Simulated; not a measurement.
# Ga2C3: one candidate structure, part 2 of 3

Aim: relax Ga2C3 from this start, corundum type (R-3c, No. 167), and see where it ends.

DFT PBE, scalar-relativistic, plane waves, PAW. Earlier steps stand in the parts before.

## (3) Coarse relaxation

input.yaml reads:

```yaml
crystal:
  lattice:
    - [2.6535372842, 1.5320204653, 4.8298363404]
    - [-2.6535372842, 1.5320204653, 4.8298363404]
    - [0.0, -3.0640409307, 4.8298363404]
  atoms:
    - { symbol: Ga, position: [0.85218, 0.85218, 0.85218] }
    - { symbol: Ga, position: [0.64782, 0.64782, 0.64782] }
    - { symbol: Ga, position: [0.14782, 0.14782, 0.14782] }
    - { symbol: Ga, position: [0.35218, 0.35218, 0.35218] }
    - { symbol: C, position: [0.05625, 0.44375, 0.75] }
    - { symbol: C, position: [0.75, 0.05625, 0.44375] }
    - { symbol: C, position: [0.44375, 0.75, 0.05625] }
    - { symbol: C, position: [0.94375, 0.55625, 0.25] }
    - { symbol: C, position: [0.25, 0.94375, 0.55625] }
    - { symbol: C, position: [0.55625, 0.25, 0.94375] }
basis:
  ecutwfc: 420
kpoints:
  mp_grid: { grid: [6, 6, 6] }
hamiltonian:
  xc: pbe
scf:
  occupations: { method: gaussian, width: 0.1 }
  lower_state_search: "off"
output:
  forces: true
  stress: true
  eigenvalues: true
relax:
  adjacent_minimum: "off"
  f_tol: 0.04
  max_steps: 70
  cell: { stress_tol: 0.4 }
```

Run with:

```console
> dft run input.yaml --threads 1 --pin off --max-ram 2560MiB --backend cpu --events-out ev --progress --plain --runs-dir out
```

Output:

```text
Warning: RAYON_NUM_THREADS=1 ignored (pool sized by the plan → 1); use --threads N
Engine: dft, aarch64-unknown-linux-gnu
Pseudopotentials: kind: paw
Pseudopotential: Ga, paw, valence charge 13, recommended cutoff 420 eV (normal), Ga.paw
Pseudopotential: C, paw, valence charge 4, recommended cutoff 420 eV (normal), C.paw
Functional definition: PBE
  parameter kappa = 0.804
  parameter beta = 0.06672455060314922
  exchange = pbe_x(kappa = kappa, mu = beta*pi^2/3)
  correlation = pbe_c(beta = beta)
Crystal: 10 atoms, lattice volume = 117.808 Å³
Basis set: ecut = 420 eV, 2285 PW (Γ), exchange–correlation on 80×80×80 points (8 copies of the dense FFT grid, shifted against one another)
Bands: 48, of which v1, the nominal top of the filled ones, is band 38 counted from 1 (37 counted from 0)
Symmetry: 12 space group operations
Space group: R-3c (ITA 167), of the structure as read, at distance tolerance 4.9e-5 Å
k-points: 32 of 216
Non-local potential: Ga, projectors of the file, l = 0: 2, l = 1: 2, l = 2: 3, l = 3: 1
Non-local potential: C, projectors of the file, l = 0: 2, l = 1: 2, l = 2: 1
PAW form: soft (Blöchl's): semilocal exchange-correlation on the pseudo side does not see the compensation charge
PAW one-centre angular grid: Ga, 590 points (default); XC on 64 Gauss nodes
PAW one-centre angular grid: C, 110 points (default); XC on 64 Gauss nodes
Initial density: superposition of atomic densities (neutral atoms: chi_scale 0, normalization atom), corrected by the library's trained network
Initial wavefunctions: pseudopotential atomic-orbital guess
Functional: x = pbe(κ = 0.804, μ = 0.2195149727645171), c = pbe(β = 0.06672455060314922)
SCF iter   1: F=—  HF=-16617.038126 eV  |F-HF|=—  |Δ(HF+E_count)|=         —  Δρ=3.50e-3  dr2=8.16e-3  ethr=1.77e-3  ⟨swp⟩=6.6  Hψ=5798  notcnv=0
preconditioner: auto → Kerker (q_TF=auto, 2.536 Å⁻¹)  [metal: Δε(μ)=0.030 eV  Ē_g=13.120 eV  σ=0.100 eV  W_gap=0.16  n_scr=26 (ndim 8)  ℏωp=29.8 eV  f_vac=0.003  D(μ)=6.55/eV (n_scr^D=58)]
SCF iter   2: F=—  HF=-16617.037428 eV  |F-HF|=—  |Δ(HF+E_count)|=   6.98e-4  Δρ=1.69e-3  dr2=2.05e-3  ethr=1.07e-5  ⟨swp⟩=2.3  Hψ=2839  notcnv=0
SCF iter   3: F=—  HF=-16617.037508 eV  |F-HF|=—  |Δ(HF+E_count)|=   7.97e-5  Δρ=7.41e-4  dr2=5.56e-4  ethr=2.70e-6  ⟨swp⟩=2.0  Hψ=2133  notcnv=0
SCF iter   4: F=—  HF=-16617.037295 eV  |F-HF|=—  |Δ(HF+E_count)|=   2.13e-4  Δρ=2.13e-4  dr2=4.88e-5  ethr=7.32e-7  ⟨swp⟩=2.0  Hψ=2579  notcnv=0
SCF iter   5: F=—  HF=-16617.037317 eV  |F-HF|=—  |Δ(HF+E_count)|=   2.21e-5  Δρ=5.19e-5  dr2=4.11e-6  ethr=6.42e-8  ⟨swp⟩=2.1  Hψ=2568  notcnv=0
SCF iter   6: F=—  HF=-16617.037318 eV  |F-HF|=—  |Δ(HF+E_count)|=   6.53e-7  Δρ=2.14e-5  dr2=5.97e-7  ethr=5.41e-9  ⟨swp⟩=2.0  Hψ=2351  notcnv=0
SCF iter   7: F=-16617.037318 eV  HF=-16617.037318 eV  |F-HF|=1.71e-8  |Δ(HF+E_count)|=   4.02e-7  Δρ=6.24e-6  dr2=8.03e-8  ethr=1.32e-10  ⟨swp⟩=8.6  Hψ=6258  notcnv=0
SCF 1 converged in 7 iterations: F = -16617.037318 eV  dr2 = 8.03e-8
relax step   1: F+E_penalty+E_count = -16617.03731815 eV  Δ(F+E_penalty+E_count) = +0.000e0 eV  max|allowed force component| = 4.058e-1 eV/Å  Δτ_max = 0.0000 Å  P = +0.605 GPa  Ω = 117.808 Å³  (7 SCF iters, dr2 threshold 1.00e-7 eV, accepted)
Crystal: 10 atoms, lattice volume = 117.551 Å³
Basis set: ecut = 420 eV, 2283 PW (Γ), exchange–correlation on 80×80×80 points (8 copies of the dense FFT grid, shifted against one another)
Initial density: handed on by an earlier stage of this run
Initial wavefunctions: those handed on with the density
iter 1 solved again at ethr=2.89e-5 eV; its pass at ethr=3.10e-3 eV (dr2=2.20e-2 eV) is discarded
SCF iter   1: F=—  HF=-16617.224153 eV  |F-HF|=—  |Δ(HF+E_count)|=         —  Δρ=7.78e-3  dr2=2.18e-2  ethr=2.89e-5  ⟨swp⟩=2.0  Hψ=8843  notcnv=0
preconditioner: auto → Kerker (q_TF=auto, 2.537 Å⁻¹)  [metal: Δε(μ)=0.023 eV  Ē_g=13.144 eV  σ=0.100 eV  W_gap=0.13  n_scr=26 (ndim 8)  ℏωp=29.9 eV  f_vac=0.000  D(μ)=5.89/eV (n_scr^D=58)]
SCF iter   2: F=—  HF=-16617.223386 eV  |F-HF|=—  |Δ(HF+E_count)|=   7.67e-4  Δρ=4.30e-3  dr2=7.06e-3  ethr=2.86e-5  ⟨swp⟩=1.0  Hψ=1536  notcnv=0
SCF iter   3: F=—  HF=-16617.224056 eV  |F-HF|=—  |Δ(HF+E_count)|=   6.70e-4  Δρ=5.12e-4  dr2=1.99e-4  ethr=9.29e-6  ⟨swp⟩=3.0  Hψ=2754  notcnv=0
SCF iter   4: F=—  HF=-16617.224051 eV  |F-HF|=—  |Δ(HF+E_count)|=   4.21e-6  Δρ=1.71e-4  dr2=1.85e-5  ethr=2.62e-7  ⟨swp⟩=2.0  Hψ=2629  notcnv=0
SCF iter   5: F=—  HF=-16617.224046 eV  |F-HF|=—  |Δ(HF+E_count)|=   5.18e-6  Δρ=1.12e-4  dr2=6.53e-6  ethr=2.43e-8  ⟨swp⟩=2.8  Hψ=3432  notcnv=0
SCF iter   6: F=-16617.224045 eV  HF=-16617.224044 eV  |F-HF|=4.86e-7  |Δ(HF+E_count)|=   1.98e-6  Δρ=2.55e-5  dr2=6.53e-7  ethr=1.32e-9  ⟨swp⟩=5.8  Hψ=8060  notcnv=0
SCF 2 converged in 6 iterations: F = -16617.224045 eV  dr2 = 6.53e-7
relax step   2: F+E_penalty+E_count = -16617.22404462 eV  Δ(F+E_penalty+E_count) = -1.867e-1 eV  max|allowed force component| = 3.942e-1 eV/Å  Δτ_max = 0.0478 Å  P = -0.136 GPa  Ω = 117.551 Å³  energy of the carried Pulay correction = +4.772e-4 eV  (6 SCF iters, dr2 threshold 1.00e-6 eV, accepted)
Crystal: 10 atoms, lattice volume = 116.362 Å³
Basis set: ecut = 420 eV, 2247 PW (Γ), exchange–correlation on 80×80×80 points (8 copies of the dense FFT grid, shifted against one another)
iter 1 solved again at ethr=4.52e-5 eV; its pass at ethr=3.10e-3 eV (dr2=3.43e-2 eV) is discarded
SCF iter   1: F=—  HF=-16617.450234 eV  |F-HF|=—  |Δ(HF+E_count)|=         —  Δρ=8.92e-3  dr2=3.43e-2  ethr=4.52e-5  ⟨swp⟩=1.0  Hψ=10506  notcnv=0
preconditioner: auto → Kerker (q_TF=auto, 2.541 Å⁻¹)  [metal: Δε(μ)=0.042 eV  Ē_g=13.143 eV  σ=0.100 eV  W_gap=0.23  n_scr=26 (ndim 8)  ℏωp=30.0 eV  f_vac=0.000  D(μ)=5.78/eV (n_scr^D=58)]
SCF iter   2: F=—  HF=-16617.447984 eV  |F-HF|=—  |Δ(HF+E_count)|=   2.25e-3  Δρ=4.89e-3  dr2=1.14e-2  ethr=4.51e-5  ⟨swp⟩=1.0  Hψ=1536  notcnv=0
SCF iter   3: F=—  HF=-16617.448388 eV  |F-HF|=—  |Δ(HF+E_count)|=   4.04e-4  Δρ=7.42e-4  dr2=3.52e-4  ethr=1.50e-5  ⟨swp⟩=2.5  Hψ=2657  notcnv=0
SCF iter   4: F=—  HF=-16617.448058 eV  |F-HF|=—  |Δ(HF+E_count)|=   3.30e-4  Δρ=4.39e-4  dr2=1.37e-4  ethr=4.64e-7  ⟨swp⟩=3.9  Hψ=3966  notcnv=0
SCF iter   5: F=—  HF=-16617.448095 eV  |F-HF|=—  |Δ(HF+E_count)|=   3.67e-5  Δρ=1.04e-4  dr2=1.43e-5  ethr=1.81e-7  ⟨swp⟩=3.0  Hψ=2884  notcnv=0
SCF iter   6: F=—  HF=-16617.448095 eV  |F-HF|=—  |Δ(HF+E_count)|=   1.45e-7  Δρ=4.09e-5  dr2=2.97e-6  ethr=1.88e-8  ⟨swp⟩=2.5  Hψ=2807  notcnv=0
SCF iter   7: F=-16617.448096 eV  HF=-16617.448096 eV  |F-HF|=1.79e-8  |Δ(HF+E_count)|=   5.17e-7  Δρ=1.01e-5  dr2=2.09e-7  ethr=1.32e-9  ⟨swp⟩=8.1  Hψ=8237  notcnv=0
SCF 3 converged in 7 iterations: F = -16617.448096 eV  dr2 = 2.09e-7
relax step   3: F+E_penalty+E_count = -16617.44809558 eV  Δ(F+E_penalty+E_count) = -2.241e-1 eV  max|allowed force component| = 3.457e-1 eV/Å  Δτ_max = 0.0485 Å  P = -0.751 GPa  Ω = 116.362 Å³  energy of the carried Pulay correction = +2.702e-3 eV  (7 SCF iters, dr2 threshold 1.00e-6 eV, accepted)
[... 12 lines left out ...]
relax step   4: F+E_penalty+E_count = -16617.65216321 eV  Δ(F+E_penalty+E_count) = -2.041e-1 eV  max|allowed force component| = 1.753e-1 eV/Å  Δτ_max = 0.0456 Å  P = -0.046 GPa  Ω = 114.110 Å³  energy of the carried Pulay correction = +6.978e-3 eV  (7 SCF iters, dr2 threshold 1.00e-6 eV, accepted)
[... 12 lines left out ...]
relax step   5: F+E_penalty+E_count = -16616.93332635 eV  Δ(F+E_penalty+E_count) = +7.188e-1 eV  max|allowed force component| = 1.131e0 eV/Å  Δτ_max = 0.1953 Å  P = +8.526 GPa  Ω = 112.023 Å³  energy of the carried Pulay correction = +1.102e-2 eV  (7 SCF iters, dr2 threshold 1.00e-6 eV, rejected (line search))
[... 14 lines left out ...]
relax step   6: F+E_penalty+E_count = -16617.61705536 eV  Δ(F+E_penalty+E_count) = +3.511e-2 eV  max|allowed force component| = 2.059e-1 eV/Å  Δτ_max = 0.0532 Å  P = -1.477 GPa  Ω = 114.352 Å³  energy of the carried Pulay correction = +6.515e-3 eV  (9 SCF iters, rejected (line search))
[... 13 lines left out ...]
relax step   7: F+E_penalty+E_count = -16617.66766217 eV  Δ(F+E_penalty+E_count) = -1.550e-2 eV  max|allowed force component| = 1.642e-2 eV/Å  Δτ_max = 0.0219 Å  P = -0.091 GPa  Ω = 114.099 Å³  energy of the carried Pulay correction = +7.000e-3 eV  (9 SCF iters, accepted)
[... 12 lines left out ...]
relax step   8: F+E_penalty+E_count = -16617.68919937 eV  Δ(F+E_penalty+E_count) = -2.154e-2 eV  max|allowed force component| = 1.616e-2 eV/Å  Δτ_max = 0.0000 Å  P = +0.128 GPa  Ω = 114.099 Å³  stress off target by 4.25e-1 GPa  SCF on the basis re-selected at this cell (its energy is not comparable with the rows above)  (6 SCF iters)
[... 14 lines left out ...]
relax step   9: F+E_penalty+E_count = -16617.69028671 eV  Δ(F+E_penalty+E_count) = -1.087e-3 eV  max|allowed force component| = 3.891e-3 eV/Å  Δτ_max = 0.0013 Å  P = -0.027 GPa  Ω = 114.088 Å³  energy of the carried Pulay correction = -1.788e-5 eV  (6 SCF iters, dr2 threshold 4.52e-7 eV, accepted)
iter 1 solved again at ethr=9.65e-8 eV; its pass at ethr=3.10e-3 eV (dr2=7.33e-5 eV) is discarded
SCF iter   1: F=—  HF=-16617.690251 eV  |F-HF|=—  |Δ(HF+E_count)|=         —  Δρ=8.24e-5  dr2=1.74e-7  ethr=9.65e-8  ⟨swp⟩=3.0  Hψ=8828  notcnv=0
preconditioner: auto → Kerker (q_TF=auto, 2.550 Å⁻¹)  [metal: Δε(μ)=0.025 eV  Ē_g=13.183 eV  σ=0.100 eV  W_gap=0.14  n_scr=26 (ndim 8)  ℏωp=30.3 eV  f_vac=0.000  D(μ)=3.91/eV (n_scr^D=26)]
SCF iter   2: F=—  HF=-16617.690309 eV  |F-HF|=—  |Δ(HF+E_count)|=   5.79e-5  Δρ=4.19e-5  dr2=4.61e-8  ethr=2.29e-10  ⟨swp⟩=2.1  Hψ=2615  notcnv=0
iter 3 did not close the SCF: its close was put off for the readings that it lacked (scf_convergence_deferred on its scf_iter line)
SCF iter   3: F=-16617.690322 eV  HF=-16617.690322 eV  |F-HF|=3.64e-11  |Δ(HF+E_count)|=   1.26e-5  Δρ=5.57e-7  dr2=2.31e-10  ethr=6.06e-11  ⟨swp⟩=2.4  Hψ=2072  notcnv=0
iter 4 did not close the SCF: its close was put off for the readings that it lacked (scf_convergence_deferred on its scf_iter line)
SCF iter   4: F=-16617.690322 eV  HF=-16617.690322 eV  |F-HF|=1.06e-10  |Δ(HF+E_count)|=  3.27e-11  Δρ=3.17e-7  dr2=1.04e-10  ethr=1.00e-12  ⟨swp⟩=2.0  Hψ=2180  notcnv=0
iter 5 did not close the SCF: its close was put off for the readings that it lacked (scf_convergence_deferred on its scf_iter line)
SCF iter   5: F=-16617.690322 eV  HF=-16617.690322 eV  |F-HF|=3.64e-12  |Δ(HF+E_count)|=  1.35e-10  Δρ=1.45e-7  dr2=3.21e-11  ethr=1.00e-12  ⟨swp⟩=1.0  Hψ=1536  notcnv=0
iter 6 did not close the SCF: its close was put off for the readings that it lacked (scf_convergence_deferred on its scf_iter line)
SCF iter   6: F=-16617.690322 eV  HF=-16617.690322 eV  |F-HF|=7.28e-12  |Δ(HF+E_count)|=  1.46e-11  Δρ=5.15e-8  dr2=4.11e-12  ethr=1.00e-12  ⟨swp⟩=1.0  Hψ=1536  notcnv=0
SCF iter   7: F=-16617.690322 eV  HF=-16617.690322 eV  |F-HF|=3.64e-12  |Δ(HF+E_count)|=  3.64e-12  Δρ=1.03e-8  dr2=1.58e-13  ethr=1.00e-12  ⟨swp⟩=1.0  Hψ=3200  notcnv=0
SCF 10 converged in 7 iterations: F = -16617.690322 eV  dr2 = 1.58e-13
relax step  10: F+E_penalty+E_count = -16617.69032180 eV  Δ(F+E_penalty+E_count) = -3.509e-5 eV  max|allowed force component| = 3.916e-3 eV/Å  Δτ_max = 0.0000 Å  P = -0.026 GPa  Ω = 114.088 Å³  stress off target by 2.69e-2 GPa  SCF on the basis re-selected at this cell (its energy is not comparable with the rows above)  (7 SCF iters)
basis re-selected at this cell: Δ(F+E_penalty+E_count) = -3.509e-5 eV, ΔP = +0.001 GPa vs the last step (what re-selecting the basis moved, of the pressure what is left beyond the Pulay correction that the steps carried, after the strain that the cell walked since its last selection, with what the two solves' SCF thresholds leave and, on support functions, any second-order correction that the steps lacked; it is no measure of the basis error at this ecutwfc). This SCF's stress stands 2.69e-2 GPa from its target on what of the cell is left free (relax.cell.stress_tol is 4.00e-1 GPa) and its largest allowed force component is 3.92e-3 eV/Å (relax.f_tol is 4.00e-2 eV/Å): within both
SCF converged after 7 iterations
Free energy (F): -16617.690322 eV
Harris-Foulkes:  -16617.690322 eV  (|F-HF|=3.64e-12)
Internal energy: -16617.670790 eV  (E = F + TS)
E sigma→0 (E₀):  -16617.680556 eV
Entropy (-TS):   -0.019532 eV (-1.953 meV/atom)
Fermi energy:    9.273366 eV
--- Per-component energies (eV) ---
  E_band       = -60.471395
  E_kinetic    = 951.085531
  E_local      = -7820.785879  (includes V_loc(G=0)·N_el)
  E_nonlocal   = 1872.544645
  E_hartree    = 3598.044485
  E_xc         = -552.719248
  E_vxc        = -574.054671  (∫ρ·V_xc dr)
  E_paw        = -8549.420370  (= ΣΔE_a)
  E_vpaw       = -1685.349420  (= ΣTr[D̂ρ^β])
  E_aug_tail   = -0.000556  (compensation charges beyond the density's cutoff)
  E_ewald      = -6116.419398
  E_smearing   = -0.019532  (= −TS)
  E_closure    = -0.000000  (closes the sum)
  Σ components = -16617.690322   (vs F -16617.690322, Δ=0.00e0)
--- Forces (eV/Å), atoms counted from 1 ---
  atom   1  Ga     0.00000000    -0.00000000     0.00391604
  atom   2  Ga    -0.00000000     0.00000000    -0.00391604
  atom   3  Ga    -0.00000000     0.00000000    -0.00391604
  atom   4  Ga     0.00000000    -0.00000000     0.00391604
  atom   5  C      0.00066401     0.00000000     0.00000000
  atom   6  C     -0.00033200     0.00057505     0.00000000
  atom   7  C     -0.00033200    -0.00057505    -0.00000000
  atom   8  C     -0.00066401    -0.00000000     0.00000000
  atom   9  C      0.00033200    -0.00057505    -0.00000000
  atom  10  C      0.00033200     0.00057505     0.00000000
  max |Σ_I F_I| component: 2.20e-17 eV/Å
--- Stress (GPa, compression-positive) ---
       -0.026922      -0.000000       0.000000
        0.000000      -0.026922      -0.000000
        0.000000      -0.000000      -0.024475
  P = ⅓ Tr σ = -0.0261 GPa (-0.261 kbar)
--- Band table (eV; the first three rows and the last of 32) ---
  k-point 0: bands = ["-5.2892", "-5.2892", "-5.2441", "-5.0578", "-5.0578", "-5.0196", "-5.0102", "-5.0102", "-4.9186", "-4.9186", "-4.8746", "-4.8547", "-4.8547", "-4.8401", "-4.8401", "-4.8056", "-4.7897", "-4.7897", "-4.7543", "-4.7543", "-4.7431", "-0.3527", "-0.3527", "0.6232", "0.6232", "0.7563", "1.9384", "2.3407", "4.2155", "4.2155", "4.8192", "5.5723", "5.6732", "5.8454", "5.8454", "9.5384", "9.5384", "9.5549", "9.5549", "10.9795", "10.9795", "11.1129", "11.1129", "12.0138", "14.4215", "15.0527", "15.5254", "16.9115"]
  k-point 1: bands = ["-5.2820", "-5.2773", "-5.1630", "-5.0834", "-5.0717", "-5.0314", "-4.9943", "-4.9901", "-4.9272", "-4.9233", "-4.8739", "-4.8572", "-4.8457", "-4.8430", "-4.8382", "-4.7892", "-4.7871", "-4.7735", "-4.7608", "-4.7545", "-4.6825", "-1.0604", "-0.4095", "0.3529", "0.7166", "0.7229", "2.2822", "2.7156", "3.5946", "4.6045", "4.8549", "5.7863", "5.8558", "6.5312", "6.9389", "8.3939", "8.5542", "9.8397", "9.9732", "10.1462", "10.8763", "11.0993", "11.3892", "11.8653", "14.9325", "15.4085", "15.5960", "16.5225"]
  k-point 2: bands = ["-5.2416", "-5.2400", "-5.1305", "-5.1154", "-5.0855", "-5.0428", "-4.9753", "-4.9662", "-4.9359", "-4.9325", "-4.8717", "-4.8597", "-4.8566", "-4.8494", "-4.8141", "-4.7881", "-4.7850", "-4.7809", "-4.7639", "-4.7545", "-4.2553", "-2.3061", "-0.4348", "-0.0227", "0.7016", "0.7912", "2.5531", "3.0120", "3.4789", "4.7179", "5.5876", "6.7800", "6.7801", "7.1310", "7.4226", "7.8873", "8.2748", "8.8346", "9.6854", "9.8965", "10.4314", "10.9429", "11.1127", "11.4917", "15.1972", "15.5296", "15.7368", "16.2385"]
  k-point 31: bands = ["-5.1850", "-5.1850", "-5.1850", "-5.1850", "-5.0037", "-5.0037", "-4.9431", "-4.9431", "-4.9431", "-4.9431", "-4.9212", "-4.9212", "-4.8491", "-4.8491", "-4.8491", "-4.8491", "-4.7682", "-4.7682", "-4.7682", "-4.7682", "-3.0847", "-3.0847", "-0.1827", "-0.1827", "-0.1827", "-0.1827", "2.0421", "2.0421", "6.1749", "6.1749", "6.1749", "6.1749", "6.7247", "6.7247", "8.9460", "8.9460", "9.4767", "9.4767", "9.4767", "9.4767", "10.0009", "10.0009", "10.0009", "10.0009", "15.1213", "15.1213", "15.8070", "15.8070"]
--- Relaxed structure (8 steps of the walk, 6 accepted, 2 SCFs on fresh bases) ---
  F+E_penalty+E_count = -16617.69032180 eV   max|allowed force component| = 3.916e-3 eV/Å   (the final SCF, on the basis selected at the relaxed cell)
  cell:  # Å, volume = 114.0877 Å³
    - [2.8207824451458685, 1.6285795040160547, 4.139129856152977]
    - [-2.8207824451458685, 1.6285795040160547, 4.139129856152977]
    - [-2.2470400707697072e-33, -3.257159008074959, 4.139129856136117]
  atoms:
    - { symbol: Ga, position: [0.8615779079705199, 0.8615779079705199, 0.86157790797052] }
    - { symbol: Ga, position: [0.6384220920294799, 0.6384220920294799, 0.63842209202948] }
    - { symbol: Ga, position: [0.13842209202948008, 0.13842209202948008, 0.13842209202948008] }
    - { symbol: Ga, position: [0.3615779079705199, 0.3615779079705199, 0.3615779079705199] }
    - { symbol: C, position: [0.06729804328086458, 0.43270195671913536, 0.7499999999999999] }
    - { symbol: C, position: [0.75, 0.06729804328086453, 0.43270195671913536] }
    - { symbol: C, position: [0.43270195671913536, 0.75, 0.06729804328086475] }
    - { symbol: C, position: [0.9327019567191353, 0.5672980432808645, 0.25] }
    - { symbol: C, position: [0.24999999999999978, 0.9327019567191353, 0.5672980432808645] }
    - { symbol: C, position: [0.5672980432808645, 0.2499999999999999, 0.9327019567191353] }
```

It took 2.8 min on 1 thread of Arm Neoverse V1, shared host; peak memory 0.46 GiB.

Step by step:

```csv
step,E - E(step 1) (eV/cell),largest force component (eV/Å),pressure (GPa),volume (Å³)
1,0.0000,0.4058,0.60,117.81
2,-0.1867,0.3942,-0.14,117.55
3,-0.4108,0.3457,-0.75,116.36
4,-0.6148,0.1753,-0.05,114.11
5,0.1040,1.1310,8.53,112.02
6,-0.5797,0.2059,-1.48,114.35
7,-0.6303,0.0164,-0.09,114.10
8,-0.6519,0.0162,0.13,114.10
9,-0.6530,0.0039,-0.03,114.09
10,-0.6530,0.0039,-0.03,114.09
```

Step 1 is the start. Steps 8, 10 each repeat the geometry before them on a plane-wave basis chosen anew, so the energy can jump there without any move. Steps 5, 6 were tried and not accepted.

Lengths and angles in the start's conventional setting:

|  | before | after | change |
| --- | --- | --- | --- |
| a (Å) | 5.307 | 5.642 | +6.3 % |
| b (Å) | 5.307 | 5.642 | +6.3 % |
| c (Å) | 14.490 | 12.417 | -14.3 % |
| volume (Å³/atom) | 11.78 | 11.41 | -3.2 % |
| shortest distance (Å) | 2.068 | 2.045 | -1.1 % |
| space group (0.01 Å) | R-3c | R-3c | same |

Forces and stress were held to the start's 12 operations: a distortion of lower symmetry was not tested.

(Part 2 of 3 ends here.)
